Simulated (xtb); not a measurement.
# [CuP3H9]+ (SMILES [PH3]->[Cu+](<-[PH3])<-[PH3]) at GFN0-xTB, part 2 of 2

xtb 6.7.1. The steps go on from the part before.

### 3 The distorted shape at the same level

File input.inp:

```
$chrg 1
$spin 0
$end
```

File coord:

```
$coord angs
    -1.1697630     0.0027650     0.0138750  Cu
     2.3195600     0.0039500    -0.0093000  P
     3.0412400     1.1752500     0.0642800  H
     3.0005400    -0.5240300    -1.0850200  H
     3.0268600    -0.6679900     0.9639800  H
    -2.3318130     2.0171250     0.0057350  P
    -2.0552230     2.9714350    -0.9489050  H
    -2.2628730     2.8587250     1.0939350  H
    -3.7018630     2.0596150    -0.1323050  H
    -2.3187530    -2.0194250     0.0240350  P
    -3.2174630    -2.3118150    -0.9789550  H
    -3.1461730    -2.3444550     1.0760850  H
    -1.6521130    -3.2247250    -0.0179150  H
$end
```

Command:

```console
$ xtb coord --gfn 0 --json -I input.inp --grad > out.txt 2> xtb.err
```

Output:

```text
* xtb version 6.7.1
   ID    Z sym.   atoms
    1   29 Cu     1
    2   15 P      2, 6, 10
    3    1 H      3-5, 7-9, 11-13

           -------------------------------------------------
          |                Calculation Setup                |
           -------------------------------------------------

          program call               : xtb coord --gfn 0 --json -I input.inp --grad
          coordinate file            : coord
          omp threads                :                     1

molecular fragmentation (1/2 indicates fragments):
1222211111111
# atoms in fragment 1/2:     9     4
 fragment masses (1/2) :      131.54       34.00
CMA distance (Bohr)    :   7.871
constraining FC (au)   :  0.0500

           -------------------------------------------------
          |                 G F N 0 - x T B                 |
           -------------------------------------------------

      * Hamiltonian:
        H0-scaling (s, p, d)           2.000000    2.486800    2.270000
        zeta-weighting                 1.000000
      * Dispersion:
        s8                             2.850000
        a1                             0.800000
        a2                             4.600000
        s9                             0.000000
      * Repulsion:
        kExp                           1.500000
        rExp                           1.000000
      * Coulomb:
        alpha                          0.000000
        third order                    atomic
        anisotropic                    false
      * Polar bond correction:
        rad-shift                      0.053700
        strength                      -0.012900
        en-exp                         3.484700
        en-scale                       0.509700

          ...................................................
          :                      SETUP                      :
          :.................................................:
          :  # basis functions                  58          :
          :  # atomic orbitals                  54          :
          :  # shells                           30          :
          :  # electrons                        34          :
          :  electronic temp.          300.0000000     K    :
          :  accuracy                    1.0000000          :
          :  -> integral cutoff          0.2500000E+02      :
          :  -> integral neglect         0.1000000E-07      :
          ...................................................
  Checking positiv definite overlap ...  done.

         #    Occupation            Energy/Eh            Energy/eV
      -------------------------------------------------------------
         1        2.0000           -0.6371720             -17.3383
       ...           ...                  ...                  ...
        11        2.0000           -0.4473472             -12.1729
        12        2.0000           -0.4255390             -11.5795
        13        2.0000           -0.4171356             -11.3508
        14        2.0000           -0.4166114             -11.3366
        15        2.0000           -0.4163808             -11.3303
        16        2.0000           -0.4106000             -11.1730
        17        2.0000           -0.4008275             -10.9071 (HOMO)
        18                         -0.2336384              -6.3576 (LUMO)
        19                         -0.2207298              -6.0064
        20                         -0.2085892              -5.6760
        21                         -0.2082274              -5.6662
        22                         -0.2012215              -5.4755
       ...                                ...                  ...
        54                          0.9842785              26.7836
      -------------------------------------------------------------
                  HL-Gap            0.1671892 Eh            4.5494 eV
             Fermi-level            0.0000000 Eh            0.0000 eV

 EHT (total)                   0 d,  0 h,  0 min,  0.006 sec
 EHT setup                      ...        0 min,  0.000 sec (  2.236%)
 Coordination number            ...        0 min,  0.000 sec (  1.372%)
 EEQ model density              ...        0 min,  0.000 sec (  0.766%)
 D4 Dispersion                  ...        0 min,  0.000 sec (  2.960%)
 Integral evaluation            ...        0 min,  0.002 sec ( 30.610%)
 Cholesky factorization         ...        0 min,  0.000 sec (  1.308%)
 Zeroth order Hamiltonian       ...        0 min,  0.001 sec (  9.637%)
 Gradient calculation           ...        0 min,  0.003 sec ( 48.047%)

         :::::::::::::::::::::::::::::::::::::::::::::::::::::
         ::                     SUMMARY                     ::
         :::::::::::::::::::::::::::::::::::::::::::::::::::::
         :: total energy             -15.266569381851 Eh    ::
         :: gradient norm              0.047553147928 Eh/a0 ::
         :: HOMO-LUMO gap              4.549448372187 eV    ::
         ::.................................................::
         :: H0 energy                -16.674956258242 Eh    ::
         :: repulsion energy           0.123899163257 Eh    ::
         :: electrostat energy         1.287489818568 Eh    ::
         :: -> Gsolv                   0.000000000000 Eh    ::
         ::    -> Gsasa                0.000000000000 Eh    ::
         ::    -> Gshift               0.000000000000 Eh    ::
         :: dispersion energy         -0.003002105435 Eh    ::
         :: short-range corr.          0.000000000000 Eh    ::
         :: add. restraining           0.000000000000 Eh    ::
         :: total charge               1.000000000000 e     ::
         :::::::::::::::::::::::::::::::::::::::::::::::::::::

           -------------------------------------------------
          |                Property Printout                |
           -------------------------------------------------

    * Orbital Energies and Occupations

         #    Occupation            Energy/Eh            Energy/eV
      -------------------------------------------------------------
         1        2.0000           -0.6371720             -17.3383
       ...           ...                  ...                  ...
         5        2.0000           -0.5062769             -13.7765
         6        2.0000           -0.5058959             -13.7661
         7        2.0000           -0.5056112             -13.7584
         8        2.0000           -0.5055155             -13.7558
         9        2.0000           -0.5052153             -13.7476
        10        2.0000           -0.4590981             -12.4927
        11        2.0000           -0.4473472             -12.1729
        12        2.0000           -0.4255390             -11.5795
        13        2.0000           -0.4171356             -11.3508
        14        2.0000           -0.4166114             -11.3366
        15        2.0000           -0.4163808             -11.3303
        16        2.0000           -0.4106000             -11.1730
        17        2.0000           -0.4008275             -10.9071 (HOMO)
        18                         -0.2336384              -6.3576 (LUMO)
        19                         -0.2207298              -6.0064
        20                         -0.2085892              -5.6760
        21                         -0.2082274              -5.6662
        22                         -0.2012215              -5.4755
        23                         -0.1979987              -5.3878
        24                         -0.1911135              -5.2005
        25                         -0.1053326              -2.8662
        26                         -0.0989592              -2.6928
        27                         -0.0964419              -2.6243
        28                         -0.0952159              -2.5910
       ...                                ...                  ...
        54                          0.9842785              26.7836
      -------------------------------------------------------------
                  HL-Gap            0.1671892 Eh            4.5494 eV
             Fermi-level            0.0000000 Eh            0.0000 eV

     #   Z          covCN         q      C6AA      α(0)
     1  29 Cu       1.821     0.232   166.511    28.791
     2  15 P        2.938     0.070   160.800    22.726
     3   1 H        0.977     0.069     2.095     2.262
     4   1 H        0.977     0.068     2.096     2.263
     5   1 H        0.977     0.069     2.094     2.261
     6  15 P        3.840     0.139   157.750    22.505
     7   1 H        0.977     0.036     2.493     2.468
     8   1 H        0.978     0.036     2.490     2.466
     9   1 H        0.977     0.035     2.505     2.473
    10  15 P        3.840     0.138   157.751    22.505
    11   1 H        0.977     0.036     2.498     2.470
    12   1 H        0.978     0.036     2.495     2.468
    13   1 H        0.977     0.036     2.496     2.469

 Mol. C6AA /au·bohr⁶  :       4126.459765
 Mol. C8AA /au·bohr⁸  :     197420.792643
 Mol. α(0) /au        :        118.127332

Wiberg/Mayer (AO) data.
largest (>0.10) Wiberg bond orders for each atom

 ---------------------------------------------------------------------------
     #   Z sym  total        # sym  WBO       # sym  WBO       # sym  WBO
 ---------------------------------------------------------------------------
     1  29 Cu   1.487 --     6 P    0.660    10 P    0.660
     2  15 P    3.030 --     4 H    0.994     5 H    0.994     3 H    0.994
     3   1 H    0.981 --     2 P    0.994
     4   1 H    0.981 --     2 P    0.994
     5   1 H    0.981 --     2 P    0.994
     6  15 P    3.574 --     7 H    0.966     8 H    0.966     9 H    0.963
                             1 Cu   0.660
     7   1 H    0.973 --     6 P    0.966
     8   1 H    0.973 --     6 P    0.966
     9   1 H    0.973 --     6 P    0.963
    10  15 P    3.574 --    13 H    0.966    12 H    0.964    11 H    0.964
                             1 Cu   0.660
    11   1 H    0.973 --    10 P    0.964
    12   1 H    0.973 --    10 P    0.964
    13   1 H    0.973 --    10 P    0.966
 ---------------------------------------------------------------------------

Topologies differ in total number of bonds
Writing topology from bond orders to xtbtopo.mol

 dipole moment from electron density (au)
     X       Y       Z
  -3.0285   0.0050   0.0265  total (Debye):    7.698

           -------------------------------------------------
          | TOTAL ENERGY              -15.266569381851 Eh   |
          | GRADIENT NORM               0.047553147928 Eh/α |
          | HOMO-LUMO GAP               4.549448372187 eV   |
           -------------------------------------------------

------------------------------------------------------------------------
------------------------------------------------------------------------
 total:
 * wall-time:     0 d,  0 h,  0 min,  0.024 sec
 *  cpu-time:     0 d,  0 h,  0 min,  0.024 sec
 * ratio c/w:     1.000 speedup
 SCF:
 * wall-time:     0 d,  0 h,  0 min,  0.006 sec
 *  cpu-time:     0 d,  0 h,  0 min,  0.006 sec
 * ratio c/w:     1.000 speedup
```

Standard error:

```text
normal termination of xtb
```

Wall time 0.056 s (1 thread of Intel Xeon Platinum 8375C at 2.90GHz (Ice Lake), shared host).

### 4 What came out

What follows sums up all 2 parts.

At GFN0-xTB:

| quantity | value |
| --- | --- |
| first shape: total energy | -15.29464 Eh |
| first shape: HOMO energy | -10.92 eV |
| first shape: LUMO energy | -6.19 eV |
| first shape: HOMO–LUMO gap | 4.73 eV |
| first shape: dispersion energy | -9.10 kJ/mol |
| first shape: largest force on an atom | 1.028 eV/Å |
| first shape: mean polarisability (D4 model) | 118.2 bohr³ |
| distorted shape: total energy | -15.26657 Eh |
| distorted shape: HOMO energy | -10.91 eV |
| distorted shape: LUMO energy | -6.36 eV |
| distorted shape: HOMO–LUMO gap | 4.55 eV |
| distorted shape: dispersion energy | -7.88 kJ/mol |
| distorted shape: largest force on an atom | 1.255 eV/Å |
| distorted shape: mean polarisability (D4 model) | 118.1 bohr³ |
| energy change with the Cu1–P2 bond stretched from 2.326 to 3.489 Å | 0.764 eV |

What this shows: With the Cu1–P2 bond stretched from 2.326 to 3.489 Å the energy rises by 0.76 eV (73.7 kJ/mol). The first shape isn't relaxed at this level, so the change isn't measured from a minimum. The largest force (first shape) is 1.03 eV/Å: the shape isn't a stationary point for this species at this level.
